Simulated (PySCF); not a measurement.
# C₄HBF₂: core binding energies at several levels of theory

How much do the core binding energies of C₄HBF₂ (`C#CC#CB(F)F`) depend on the level of theory, and what does each level cost?

Computed with PySCF 2.14.0, with density-fitted response routines of our own, on a single molecule in the gas phase. Atoms count from 0, in the outputs and in this text.

## Step 1: The molecule as given

8 atoms, charge 0, multiplicity 1; geometry from: PBE0-D3(BJ)/def2-SVP.

Bonds of the start (Å): C0–C1 1.22, C1–C2 1.37, C2–C3 1.22, C3–B4 1.52, B4–F5 1.32, B4–F6 1.32, C0–H7 1.08.

## Step 2: X-ray photoelectron lines: SCAN, X2C

Job settings and geometry (Å):

```
{"job": {"kind": "xps"}, "charge": 0, "multiplicity": 1}
C      2.883510    -0.363796     1.089878
C      1.711381    -0.213910     0.799844
C      0.393507    -0.046029     0.472475
C     -0.785551     0.098272     0.178534
B     -2.253378     0.281031    -0.190834
F     -2.749597     1.476752    -0.429717
F     -3.063787    -0.752130    -0.283895
H      3.918895    -0.499343     1.345978
```

Level: delta-SCF UKS SCAN, pcX-2 on the ionised atom, pcseg-1 elsewhere, spin-free X2C.

The run is started by

```sh
$ OMP_NUM_THREADS=1 python probes_run.py task.json out
```

One launch serves the whole session: the jobs run in the order shown.

Standard output:

```text
ground state, core basis on atom 0 (C), 134 functions
  cycle   1  E = -377.52903075  |g| = 6.50e-01
  cycle   2  E = -377.44194260  |g| = 9.89e-01
  cycle   3  E = -377.60310258  |g| = 1.58e-01
  cycle   4  E = -377.60680285  |g| = 9.69e-02
  cycle   5  E = -377.60956420  |g| = 2.61e-02
  cycle   6  E = -377.60974749  |g| = 6.67e-03
  cycle   7  E = -377.60974681  |g| = 6.14e-03
  cycle   8  E = -377.60975740  |g| = 5.83e-04
  cycle   9  E = -377.60975611  |g| = 1.93e-04
  E(ground) = -377.60740407 Eh
hole in C 1s of atom 0
  cycle   1  E = -366.31653253  |g| = 1.51e+00
  cycle   2  E = -363.91821412  |g| = 2.39e+00
  cycle   3  E = -366.27877426  |g| = 1.01e+00
  cycle   4  E = -366.72469408  |g| = 5.36e-01
  cycle   5  E = -366.78589808  |g| = 4.74e-01
  cycle   6  E = -366.90449471  |g| = 9.44e-02
  cycle   7  E = -366.90779938  |g| = 6.01e-02
  cycle   8  E = -366.90966675  |g| = 1.29e-02
  cycle   9  E = -366.91010115  |g| = 1.01e-02
  cycle  10  E = -366.91050373  |g| = 8.08e-03
  cycle  11  E = -366.91077146  |g| = 8.12e-03
  cycle  12  E = -366.91093488  |g| = 3.17e-03
  cycle  13  E = -366.91096948  |g| = 1.73e-03
  cycle  14  E = -366.91098925  |g| = 8.40e-04
  cycle  15  E = -366.91099151  |g| = 8.29e-04
  cycle  16  E = -366.91099308  |g| = 6.08e-04
  cycle  17  E = -366.91099263  |g| = 4.43e-04
  E(ion) = -366.90759590 Eh   <S^2> = 0.9538   hole on atom = 1.000   binding energy = 291.157 eV
ground state, core basis on atom 1 (C), 134 functions
  cycle   1  E = -377.61166786  |g| = 6.33e-02
  cycle   2  E = -377.60962223  |g| = 8.74e-02
  cycle   3  E = -377.61075041  |g| = 6.03e-02
  cycle   4  E = -377.61184974  |g| = 1.55e-02
  cycle   5  E = -377.61191451  |g| = 4.83e-03
  cycle   6  E = -377.61192208  |g| = 7.10e-04
  cycle   7  E = -377.61192004  |g| = 1.93e-04
  E(ground) = -377.60973004 Eh
hole in C 1s of atom 1
  cycle   1  E = -366.31254529  |g| = 1.51e+00
  cycle   2  E = -365.04981716  |g| = 2.07e+00
  cycle   3  E = -366.49594507  |g| = 8.36e-01
  cycle   4  E = -366.69435559  |g| = 5.49e-01
  cycle   5  E = -366.82835384  |g| = 2.97e-01
  cycle   6  E = -366.86839898  |g| = 1.40e-01
  cycle   7  E = -366.88115470  |g| = 3.27e-02
  cycle   8  E = -366.88211174  |g| = 1.89e-02
  cycle   9  E = -366.88271101  |g| = 1.40e-02
  cycle  10  E = -366.88333656  |g| = 1.11e-02
  cycle  11  E = -366.88401730  |g| = 8.19e-03
  cycle  12  E = -366.88443090  |g| = 4.77e-03
  cycle  13  E = -366.88456416  |g| = 2.92e-03
  cycle  14  E = -366.88457706  |g| = 2.59e-03
  cycle  15  E = -366.88458529  |g| = 1.53e-03
  cycle  16  E = -366.88458822  |g| = 9.10e-04
  cycle  17  E = -366.88458913  |g| = 9.17e-04
  cycle  18  E = -366.88458948  |g| = 5.34e-04
  cycle  19  E = -366.88459028  |g| = 2.09e-04
  E(ion) = -366.88037418 Eh   <S^2> = 1.0051   hole on atom = 1.000   binding energy = 291.961 eV
ground state, core basis on atom 2 (C), 134 functions
  cycle   1  E = -377.61128035  |g| = 5.98e-02
  cycle   2  E = -377.61037420  |g| = 5.96e-02
  cycle   3  E = -377.60991266  |g| = 6.84e-02
  cycle   4  E = -377.61137322  |g| = 1.23e-02
  cycle   5  E = -377.61141790  |g| = 4.26e-03
  cycle   6  E = -377.61142223  |g| = 7.06e-04
  cycle   7  E = -377.61142197  |g| = 1.71e-04
  E(ground) = -377.60934527 Eh
hole in C 1s of atom 2
  cycle   1  E = -366.30587661  |g| = 1.51e+00
  cycle   2  E = -365.07441875  |g| = 2.08e+00
  cycle   3  E = -366.53581746  |g| = 8.36e-01
  cycle   4  E = -366.76243977  |g| = 4.42e-01
  cycle   5  E = -366.81760375  |g| = 3.20e-01
  cycle   6  E = -366.86730702  |g| = 1.43e-01
  cycle   7  E = -366.88045624  |g| = 3.32e-02
  cycle   8  E = -366.88140483  |g| = 1.79e-02
  cycle   9  E = -366.88193368  |g| = 1.37e-02
  cycle  10  E = -366.88254787  |g| = 1.10e-02
  cycle  11  E = -366.88327376  |g| = 8.47e-03
  cycle  12  E = -366.88373397  |g| = 5.41e-03
  cycle  13  E = -366.88387740  |g| = 3.32e-03
  cycle  14  E = -366.88392080  |g| = 3.36e-03
  cycle  15  E = -366.88392978  |g| = 1.68e-03
  cycle  16  E = -366.88392919  |g| = 1.46e-03
  cycle  17  E = -366.88393344  |g| = 7.88e-04
  cycle  18  E = -366.88393303  |g| = 9.20e-04
  cycle  19  E = -366.88393475  |g| = 4.85e-04
  E(ion) = -366.87993635 Eh   <S^2> = 1.0258   hole on atom = 1.000   binding energy = 291.962 eV
ground state, core basis on atom 3 (C), 134 functions
  cycle   1  E = -377.60982705  |g| = 6.31e-02
  cycle   2  E = -377.60804052  |g| = 8.52e-02
  cycle   3  E = -377.60896533  |g| = 6.00e-02
  cycle   4  E = -377.60999135  |g| = 1.46e-02
  cycle   5  E = -377.61005223  |g| = 5.59e-03
  cycle   6  E = -377.61005886  |g| = 8.46e-04
  cycle   7  E = -377.61005951  |g| = 2.08e-04
  E(ground) = -377.60803563 Eh
hole in C 1s of atom 3
  cycle   1  E = -366.33603337  |g| = 1.51e+00
  cycle   2  E = -363.81878915  |g| = 2.47e+00
  cycle   3  E = -366.31153506  |g| = 1.00e+00
  cycle   4  E = -366.74729852  |g| = 5.16e-01
  cycle   5  E = -366.81141308  |g| = 4.53e-01
  cycle   6  E = -366.92006187  |g| = 8.89e-02
  cycle   7  E = -366.92281669  |g| = 5.62e-02
  cycle   8  E = -366.92450717  |g| = 1.21e-02
  cycle   9  E = -366.92483273  |g| = 1.04e-02
  cycle  10  E = -366.92507894  |g| = 8.66e-03
  cycle  11  E = -366.92536724  |g| = 6.13e-03
  cycle  12  E = -366.92554823  |g| = 3.77e-03
  cycle  13  E = -366.92559285  |g| = 1.57e-03
  cycle  14  E = -366.92560637  |g| = 8.62e-04
  cycle  15  E = -366.92560843  |g| = 3.52e-04
  E(ion) = -366.92202393 Eh   <S^2> = 0.9223   hole on atom = 1.000   binding energy = 290.781 eV
ground state, core basis on atom 4 (B), 134 functions
  cycle   1  E = -377.60766924  |g| = 6.49e-02
  cycle   2  E = -377.60466524  |g| = 1.15e-01
  cycle   3  E = -377.60745844  |g| = 4.99e-02
  cycle   4  E = -377.60813087  |g| = 2.01e-02
  cycle   5  E = -377.60821773  |g| = 6.30e-03
  cycle   6  E = -377.60822526  |g| = 2.76e-03
  cycle   7  E = -377.60822827  |g| = 3.10e-04
  E(ground) = -377.60701370 Eh
hole in B 1s of atom 4
  cycle   1  E = -369.87130462  |g| = 1.17e+00
  cycle   2  E = -366.84306108  |g| = 2.38e+00
  cycle   3  E = -369.61792671  |g| = 9.23e-01
  cycle   4  E = -370.00320530  |g| = 6.30e-01
  cycle   5  E = -370.22573313  |g| = 2.56e-01
  cycle   6  E = -370.23015475  |g| = 2.51e-01
  cycle   7  E = -370.26458343  |g| = 5.53e-02
  cycle   8  E = -370.26630949  |g| = 2.87e-02
  cycle   9  E = -370.26677022  |g| = 1.10e-02
  cycle  10  E = -370.26693379  |g| = 8.18e-03
  cycle  11  E = -370.26707337  |g| = 5.84e-03
  cycle  12  E = -370.26713897  |g| = 3.07e-03
  cycle  13  E = -370.26715875  |g| = 1.39e-03
  cycle  14  E = -370.26716312  |g| = 1.40e-03
  cycle  15  E = -370.26716471  |g| = 6.85e-04
  cycle  16  E = -370.26716692  |g| = 7.07e-04
  cycle  17  E = -370.26716729  |g| = 3.46e-04
  E(ion) = -370.26904285 Eh   <S^2> = 0.9106   hole on atom = 1.000   binding energy = 199.676 eV
ground state, core basis on atom 5 (F), 134 functions
  cycle   1  E = -377.64924593  |g| = 1.23e-01
  cycle   2  E = -377.64810231  |g| = 9.56e-02
  cycle   3  E = -377.64790543  |g| = 8.74e-02
  cycle   4  E = -377.64892860  |g| = 4.70e-02
  cycle   5  E = -377.64958157  |g| = 2.26e-03
  cycle   6  E = -377.64958154  |g| = 1.26e-03
  cycle   7  E = -377.64958139  |g| = 4.59e-04
  E(ground) = -377.64996969 Eh
hole in F 1s of atom 5
  cycle   1  E = -351.26449664  |g| = 2.58e+00
  cycle   2  E = -350.49731915  |g| = 2.35e+00
  cycle   3  E = -351.29298116  |g| = 1.08e+00
  cycle   4  E = -351.49613480  |g| = 9.84e-01
  cycle   5  E = -352.12060375  |g| = 2.32e-01
  cycle   6  E = -352.08034308  |g| = 3.59e-01
  cycle   7  E = -352.15159668  |g| = 6.32e-02
  cycle   8  E = -352.15352165  |g| = 1.58e-02
  cycle   9  E = -352.15364074  |g| = 3.74e-03
  cycle  10  E = -352.15364946  |g| = 1.68e-03
  cycle  11  E = -352.15365032  |g| = 8.27e-04
  cycle  12  E = -352.15365023  |g| = 3.52e-04
  E(ion) = -352.16200767 Eh   <S^2> = 0.7565   hole on atom = 1.000   binding energy = 693.563 eV
```

Run time: 25 s. Hardware: 1 thread of Arm Neoverse V2, shared host; peak memory 0.42 GiB.

The holes in one table. −ε is the ground-state orbital energy:

```tsv
hole	stands for	environment	ΔSCF (eV)	−ε (eV)	⟨S²⟩
C1s on C0	C0	terminal alkyne carbon	291.16 (doubtful)	274.9	0.954
C1s on C1	C1	alkyne carbon	291.96 (doubtful)	275.1	1.005
C1s on C2	C2	alkyne carbon	291.96 (doubtful)	275.3	1.026
C1s on C3	C3	alkyne carbon	290.78 (doubtful)	274.4	0.922
B1s on B4	B4	boron bonded to C, 2 F	199.68 (doubtful)	183.6	0.911
F1s on F5	F5, F6	fluorine bonded to B	693.56	667.6	0.756
```

Each hole run stands for the others of its class of like atoms.

Doubtful: the ion did not converge, its hole moved, or its ⟨S²⟩ is well above 0.75.

## Step 3: X-ray photoelectron lines: B3LYP, X2C

The job, as its differences from that of step 2:

```diff
@@ -1,2 +1,2 @@
-{"job": {"kind": "xps"}, "charge": 0, "multiplicity": 1}
+{"job": {"kind": "xps", "xc": "B3LYP"}, "charge": 0, "multiplicity": 1}
 C      2.883510    -0.363796     1.089878
```

Method: delta-SCF UKS B3LYP, pcX-2 on the ionised atom, pcseg-1 elsewhere, spin-free X2C.

Standard output:

```text
ground state, core basis on atom 0 (C), 134 functions
  cycle   1  E = -377.68657677  |g| = 6.16e-01
  cycle   2  E = -377.63300261  |g| = 8.70e-01
  cycle   3  E = -377.75525402  |g| = 8.45e-02
  cycle   4  E = -377.75661636  |g| = 3.54e-02
  cycle   5  E = -377.75680901  |g| = 2.54e-02
  cycle   6  E = -377.75696373  |g| = 1.67e-03
  cycle   7  E = -377.75696574  |g| = 5.39e-04
  cycle   8  E = -377.75696482  |g| = 3.22e-04
  E(ground) = -377.75703541 Eh
hole in C 1s of atom 0
  cycle   1  E = -366.46729325  |g| = 1.51e+00
  cycle   2  E = -364.56468688  |g| = 2.30e+00
  cycle   3  E = -366.68644156  |g| = 7.76e-01
  cycle   4  E = -366.87407891  |g| = 5.30e-01
  cycle   5  E = -367.00523035  |g| = 2.97e-01
  cycle   6  E = -367.04857127  |g| = 4.56e-02
  cycle   7  E = -367.04939532  |g| = 2.96e-02
  cycle   8  E = -367.04979034  |g| = 5.35e-03
  cycle   9  E = -367.04984659  |g| = 3.13e-03
  cycle  10  E = -367.04990003  |g| = 1.91e-03
  cycle  11  E = -367.04990975  |g| = 1.21e-03
  cycle  12  E = -367.04991118  |g| = 2.92e-04
  E(ion) = -367.05002043 Eh   <S^2> = 0.7983   hole on atom = 1.000   binding energy = 291.353 eV
ground state, core basis on atom 1 (C), 134 functions
  cycle   1  E = -377.75871876  |g| = 4.70e-02
  cycle   2  E = -377.75810688  |g| = 5.46e-02
  cycle   3  E = -377.75857981  |g| = 3.29e-02
  cycle   4  E = -377.75884989  |g| = 4.68e-03
  cycle   5  E = -377.75885470  |g| = 4.10e-04
  E(ground) = -377.75881814 Eh
hole in C 1s of atom 1
  cycle   1  E = -366.46547264  |g| = 1.52e+00
  cycle   2  E = -365.54080802  |g| = 1.96e+00
  cycle   3  E = -366.78398183  |g| = 7.21e-01
  cycle   4  E = -366.96200679  |g| = 3.53e-01
  cycle   5  E = -367.01547457  |g| = 1.27e-01
  cycle   6  E = -367.02049123  |g| = 7.03e-02
  cycle   7  E = -367.02365247  |g| = 1.22e-02
  cycle   8  E = -367.02379788  |g| = 4.07e-03
  cycle   9  E = -367.02386733  |g| = 2.66e-03
  cycle  10  E = -367.02391851  |g| = 9.64e-04
  cycle  11  E = -367.02392399  |g| = 4.65e-04
  E(ion) = -367.02391950 Eh   <S^2> = 0.7900   hole on atom = 1.000   binding energy = 292.111 eV
ground state, core basis on atom 2 (C), 134 functions
  cycle   1  E = -377.75834230  |g| = 4.62e-02
  cycle   2  E = -377.75805871  |g| = 3.99e-02
  cycle   3  E = -377.75814342  |g| = 3.47e-02
  cycle   4  E = -377.75843425  |g| = 9.38e-03
  cycle   5  E = -377.75845799  |g| = 9.79e-04
  cycle   6  E = -377.75845914  |g| = 3.90e-04
  E(ground) = -377.75843641 Eh
hole in C 1s of atom 2
  cycle   1  E = -366.45888524  |g| = 1.52e+00
  cycle   2  E = -365.48225337  |g| = 1.99e+00
  cycle   3  E = -366.80366345  |g| = 6.93e-01
  cycle   4  E = -366.96483445  |g| = 3.43e-01
  cycle   5  E = -367.01817387  |g| = 1.01e-01
  cycle   6  E = -367.02158089  |g| = 4.53e-02
  cycle   7  E = -367.02271191  |g| = 1.99e-02
  cycle   8  E = -367.02299655  |g| = 5.67e-03
  cycle   9  E = -367.02305061  |g| = 3.81e-03
  cycle  10  E = -367.02311461  |g| = 2.02e-03
  cycle  11  E = -367.02314266  |g| = 7.60e-04
  cycle  12  E = -367.02314488  |g| = 3.32e-04
  E(ion) = -367.02315638 Eh   <S^2> = 0.7943   hole on atom = 1.000   binding energy = 292.122 eV
ground state, core basis on atom 3 (C), 134 functions
  cycle   1  E = -377.75717248  |g| = 4.68e-02
  cycle   2  E = -377.75636879  |g| = 5.97e-02
  cycle   3  E = -377.75702451  |g| = 3.25e-02
  cycle   4  E = -377.75730960  |g| = 3.15e-03
  cycle   5  E = -377.75731146  |g| = 1.15e-03
  cycle   6  E = -377.75731248  |g| = 2.09e-04
  E(ground) = -377.75738137 Eh
hole in C 1s of atom 3
  cycle   1  E = -366.48749602  |g| = 1.52e+00
  cycle   2  E = -364.53135618  |g| = 2.34e+00
  cycle   3  E = -366.70608441  |g| = 7.71e-01
  cycle   4  E = -366.90301857  |g| = 5.03e-01
  cycle   5  E = -367.02380501  |g| = 2.89e-01
  cycle   6  E = -367.06451933  |g| = 4.46e-02
  cycle   7  E = -367.06527295  |g| = 2.76e-02
  cycle   8  E = -367.06563982  |g| = 4.88e-03
  cycle   9  E = -367.06568314  |g| = 2.78e-03
  cycle  10  E = -367.06571826  |g| = 2.30e-03
  cycle  11  E = -367.06572705  |g| = 8.75e-04
  cycle  12  E = -367.06572819  |g| = 2.73e-04
  E(ion) = -367.06582856 Eh   <S^2> = 0.7907   hole on atom = 1.000   binding energy = 290.932 eV
ground state, core basis on atom 4 (B), 134 functions
  cycle   1  E = -377.75739077  |g| = 4.11e-02
  cycle   2  E = -377.75736807  |g| = 3.18e-02
  cycle   3  E = -377.75751557  |g| = 1.44e-02
  cycle   4  E = -377.75753822  |g| = 7.46e-03
  cycle   5  E = -377.75755311  |g| = 2.29e-03
  cycle   6  E = -377.75755379  |g| = 1.77e-04
  E(ground) = -377.75768629 Eh
hole in B 1s of atom 4
  cycle   1  E = -370.00696671  |g| = 1.17e+00
  cycle   2  E = -367.70740794  |g| = 2.13e+00
  cycle   3  E = -369.94984078  |g| = 7.85e-01
  cycle   4  E = -370.26223933  |g| = 4.98e-01
  cycle   5  E = -370.38450401  |g| = 1.76e-01
  cycle   6  E = -370.39627057  |g| = 1.13e-01
  cycle   7  E = -370.40226253  |g| = 3.78e-02
  cycle   8  E = -370.40292254  |g| = 1.64e-02
  cycle   9  E = -370.40305067  |g| = 3.71e-03
  cycle  10  E = -370.40308058  |g| = 2.59e-03
  cycle  11  E = -370.40310498  |g| = 1.90e-03
  cycle  12  E = -370.40312397  |g| = 1.18e-03
  cycle  13  E = -370.40312776  |g| = 2.55e-04
  E(ion) = -370.40328224 Eh   <S^2> = 0.8068   hole on atom = 1.000   binding energy = 200.124 eV
ground state, core basis on atom 5 (F), 134 functions
  cycle   1  E = -377.80368112  |g| = 8.67e-02
  cycle   2  E = -377.80316068  |g| = 6.63e-02
  cycle   3  E = -377.80338044  |g| = 5.02e-02
  cycle   4  E = -377.80381258  |g| = 2.09e-02
  cycle   5  E = -377.80392670  |g| = 1.56e-03
  cycle   6  E = -377.80392842  |g| = 3.58e-04
  E(ground) = -377.80429482 Eh
hole in F 1s of atom 5
  cycle   1  E = -351.42979512  |g| = 2.60e+00
  cycle   2  E = -351.19761325  |g| = 2.17e+00
  cycle   3  E = -352.03491878  |g| = 6.76e-01
  cycle   4  E = -351.98393104  |g| = 7.22e-01
  cycle   5  E = -352.31756525  |g| = 1.15e-01
  cycle   6  E = -352.31654422  |g| = 1.25e-01
  cycle   7  E = -352.32457665  |g| = 4.05e-02
  cycle   8  E = -352.32535519  |g| = 5.58e-03
  cycle   9  E = -352.32536792  |g| = 2.25e-03
  cycle  10  E = -352.32537024  |g| = 6.95e-04
  cycle  11  E = -352.32536999  |g| = 1.93e-04
  E(ion) = -352.32577619 Eh   <S^2> = 0.7543   hole on atom = 1.000   binding energy = 693.306 eV
```

Run time: 30 s. Hardware: 1 thread of Arm Neoverse V2, shared host; peak memory 0.47 GiB.

The holes in one table. −ε is the ground-state orbital energy:

```tsv
hole	stands for	environment	ΔSCF (eV)	−ε (eV)	⟨S²⟩
C1s on C0	C0	terminal alkyne carbon	291.35	278.3	0.798
C1s on C1	C1	alkyne carbon	292.11	278.4	0.790
C1s on C2	C2	alkyne carbon	292.12	278.6	0.794
C1s on C3	C3	alkyne carbon	290.93	277.7	0.791
B1s on B4	B4	boron bonded to C, 2 F	200.12	187.2	0.807
F1s on F5	F5, F6	fluorine bonded to B	693.31	673.0	0.754
```

Each hole run stands for the others of its class of like atoms.

[end of part 1 of 4]
